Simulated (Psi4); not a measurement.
# GeNH4Cl (SMILES [NH2][GeH2][Cl]): CCSD(T)/cc-pVDZ

What is the vertical ionisation energy of GeNH4Cl at CCSD(T)/cc-pVDZ? 

The calculation is run with Psi4 1.11.

7 further runs of the same task are left out: 5 that didn't finish, 2 set aside as unsound or not needed. Runs told in other sessions of the task aren't counted.

### 1 The structure to begin with

The species is GeNH4Cl (7 atoms), meant as a singlet with charge 0. As SMILES, `[NH2][GeH2][Cl]`. The coordinates come from a PBE0-D4/def2-TZVP relaxation. This is one conformer, not always the lowest.

Bond lengths: N1–Ge2 1.818 Å, Ge2–Cl3 2.176 Å, N1–H4 1.010 Å, N1–H5 1.010 Å, Ge2–H6 1.530 Å, Ge2–H7 1.530 Å. Angles: N1–Ge2–Cl3 112.8°, N1–Ge2–H6 108.7°, N1–Ge2–H7 108.7°, Cl3–Ge2–H6 105.8°, Cl3–Ge2–H7 105.8°, Ge2–N1–H4 115.0°, Ge2–N1–H5 115.0°, H6–Ge2–H7 115.1°, H4–N1–H5 109.1°.

### 2 A single-point energy at CCSD(T)/cc-pVDZ

The input, job.dat:

```
memory 2.2 GB

molecule {
  0 1
  N     -0.792900     0.515500    -0.722700
  Ge     0.579900     0.003300     0.353200
  Cl     0.394500    -2.054600     1.034500
  H     -1.700900     0.526800    -0.279600
  H     -0.858900     0.014700    -1.597700
  H      0.559300     0.864900     1.617200
  H      1.880200     0.061300    -0.450600
  symmetry c1
}

set puream true
set e_convergence 1e-09
set d_convergence 1e-08
set scf_type pk
set num_frozen_docc 15

e = energy("ccsd(t)/cc-pVDZ")
print_variables()
```

Launch:

```
$ psi4 -i job.dat -o job.out -n 1
```

job.out:

```text
[...]
  Running in c1 symmetry.
[...]
  Nuclear repulsion =  274.823479780225739
[...]
  Multiplicity = 1
[...]
  Nalpha       = 30
  Nbeta        = 30
[...]
    Number of basis functions: 79
[...]
   @RHF iter   1: -2591.12254821721126   -3.91354e+00   1.35872e-02 DIIS/ADIIS
[...]
   @RHF iter  12: -2591.67494757347640    0.00000e+00   2.66562e-09 DIIS
[...]
    Orbital Energies [Eh]
    ---------------------
    Doubly Occupied:
       1A   -405.329035     2A   -104.805436     3A    -52.229738
       4A    -46.319311     5A    -46.318339     6A    -46.318331
       7A    -15.562039     8A    -10.533300     9A     -8.000310
      10A     -7.997868    11A     -7.997834    12A     -7.250679
      13A     -5.227426    14A     -5.224910    15A     -5.224312
      16A     -1.697113    17A     -1.695902    18A     -1.692349
      19A     -1.688956    20A     -1.688859    21A     -1.143394
      22A     -1.067685    23A     -0.731752    24A     -0.662410
      25A     -0.549785    26A     -0.511759    27A     -0.509508
      28A     -0.450104    29A     -0.435081    30A     -0.416412
[...]
  @RHF Final Energy: -2591.67494757347640
   => Energetics <=
    Nuclear Repulsion Energy =            274.8234797802257390
    One-Electron Energy =               -4154.4369817445503941
    Two-Electron Energy =                1287.9385543908485943
    Total Energy =                      -2591.6749475734759471
[...]
 Multipole Moments:
 ------------------------------------------------------------------------------------
     Multipole            Electronic (a.u.)      Nuclear  (a.u.)        Total (a.u.)
 ------------------------------------------------------------------------------------
 L = 1.  Multiply by 2.5417464519 to convert [e a0] to [Debye]
 Dipole X            :          3.3170832           -3.5654866           -0.2484033
 Dipole Y            :          0.6101748           -0.0182592            0.5919157
 Dipole Z            :          1.8813045           -2.2701227           -0.3888181
 Magnitude           :                                                    0.7504984
[...]
      * MP2 total energy                      = -2592.100005459907152
[...]
      * CCSD total energy                     = -2592.137347005218544
[...]
      * CCSD(T) total energy                  = -2592.148636082554731
[...]
```

Wall time 60 s (1 thread of Intel Xeon Platinum 8375C at 2.90GHz (Ice Lake), shared host); peak memory 0.46 GiB.

### 3 The doublet cation at the same level

The input, clgeh4n.inp:

```
memory 2200 MB

molecule {
  1 2
  N
  Ge 1 R2
  Cl 2 R3 1 A3
  H 1 R4 2 A4 3 D4
  H 1 R5 4 A5 2 D5
  H 2 R6 1 A6 5 D6
  H 2 R7 6 A7 1 D7

  R2 = 1.817825
  R3 = 2.17566
  A3 = 112.79902
  R4 = 1.01041
  A4 = 114.97642
  D4 = 63.95289
  R5 = 1.010337
  A5 = 109.06445
  D5 = 130.83004
  R6 = 1.529861
  A6 = 108.67206
  D6 = 179.00947
  R7 = 1.529784
  A7 = 115.10104
  D7 = 122.11281
  symmetry c1
}

set {
  reference       uhf
  puream          true
  e_convergence   1e-09
  d_convergence   1e-08
  scf_type        pk
  num_frozen_docc 15
  maxiter         100
}

result, w = energy('ccsd(t)/cc-pVDZ', return_wfn=True)
print_variables()
```

Launch:

```
$ psi4 -n 1 clgeh4n.inp clgeh4n.out
```

clgeh4n.out:

```text
[...]
  Running in c1 symmetry.
[...]
  Nuclear repulsion =  274.823488918745738
[...]
  Multiplicity = 2
[...]
  Nalpha       = 30
  Nbeta        = 29
[...]
    Number of basis functions: 79
[...]
   @UHF iter   1: -2590.78083316214679   -3.57183e+00   1.35303e-02 ADIIS/DIIS
[...]
   @UHF iter  18: -2591.34412541501570   -5.45697e-12   5.71779e-09 DIIS
[...]
   @S^2 Observed:                7.625466814E-01
[...]
    Orbital Energies [Eh]
    ---------------------
    Alpha Occupied:
       1A   -405.554307     2A   -105.010110     3A    -52.455991
       4A    -46.545210     5A    -46.544941     6A    -46.543981
       7A    -15.968705     8A    -10.736205     9A     -8.204928
      10A     -8.200252    11A     -8.199809    12A     -7.477423
      13A     -5.454930    14A     -5.452063    15A     -5.449056
      16A     -1.928303    17A     -1.922817    18A     -1.917313
      19A     -1.914631    20A     -1.914315    21A     -1.548699
      22A     -1.267931    23A     -1.025594    24A     -1.014856
      25A     -0.915476    26A     -0.825450    27A     -0.711456
      28A     -0.689461    29A     -0.641394    30A     -0.625251
    Alpha Virtual:
[...]
  @UHF Final Energy: -2591.34412541501570
   => Energetics <=
    Nuclear Repulsion Energy =            274.8234889187457384
    One-Electron Energy =               -4140.1709364254202228
    Two-Electron Energy =                1274.0033220916584469
    Total Energy =                      -2591.3441254150161512
  UHF NO Occupations:
  HONO-2 :   28  A 1.9980208
  HONO-1 :   29  A 1.9974606
  HONO-0 :   30  A 1.0000000
  LUNO+0 :   31  A 0.0025394
  LUNO+1 :   32  A 0.0019792
[...]
 Multipole Moments:
 ------------------------------------------------------------------------------------
     Multipole            Electronic (a.u.)      Nuclear  (a.u.)        Total (a.u.)
 ------------------------------------------------------------------------------------
 L = 1.  Multiply by 2.5417464519 to convert [e a0] to [Debye]
 Dipole X            :          0.0001906           -0.0001426            0.0000480
 Dipole Y            :          2.3367290           -1.2716130            1.0651160
 Dipole Z            :          1.3046895           -4.0310629           -2.7263734
 Magnitude           :                                                    2.9270435
[...]
      * MP2 total energy                      = -2591.725241832812117
[...]
      * CCSD total energy                     = -2591.771810774527239
[...]
      * CCSD(T) total energy                     = -2591.782870445412755
[...]
```

It took 2.3 min on 1 thread of Intel Xeon Platinum 8375C at 2.90GHz (Ice Lake), shared host; peak memory 0.46 GiB.

### 4 Results

At CCSD(T)/cc-pVDZ, 15 core orbitals frozen:

| quantity | value |
| --- | --- |
| singlet GeNH4Cl: total energy | -2592.14864 Eh |
| singlet GeNH4Cl: HOMO energy (Hartree–Fock orbitals) | -11.33 eV |
| singlet GeNH4Cl: LUMO energy (Hartree–Fock orbitals) | 4.08 eV |
| singlet GeNH4Cl: HOMO–LUMO gap (Hartree–Fock orbitals) | 15.41 eV |
| singlet GeNH4Cl: correlation energy (15 core orbitals frozen) | -473.7 mEh |
| singlet GeNH4Cl: (T) correction | -11.29 mEh |
| singlet GeNH4Cl: T1 diagnostic | 0.009 |
| doublet cation: total energy | -2591.78287 Eh |
| doublet cation: HOMO energy (Hartree–Fock orbitals) (highest over α and β) | -16.97 eV |
| doublet cation: LUMO energy (Hartree–Fock orbitals) (lowest over α and β) | -7.00 eV |
| doublet cation: correlation energy (15 core orbitals frozen) | -438.7 mEh |
| doublet cation: (T) correction | -11.06 mEh |
| doublet cation: ⟨S²⟩ of the reference determinant | 0.763 |
| doublet cation: T1 diagnostic | 0.033 |
| vertical ionisation energy (to the doublet cation) | 9.953 eV |

**Reading.** The vertical ionisation energy comes to 9.95 eV (230 kcal/mol). The triples (singlet GeNH4Cl) make up 2.4 % of the correlation energy. The triples (doublet cation) make up 2.5 % of the correlation energy.
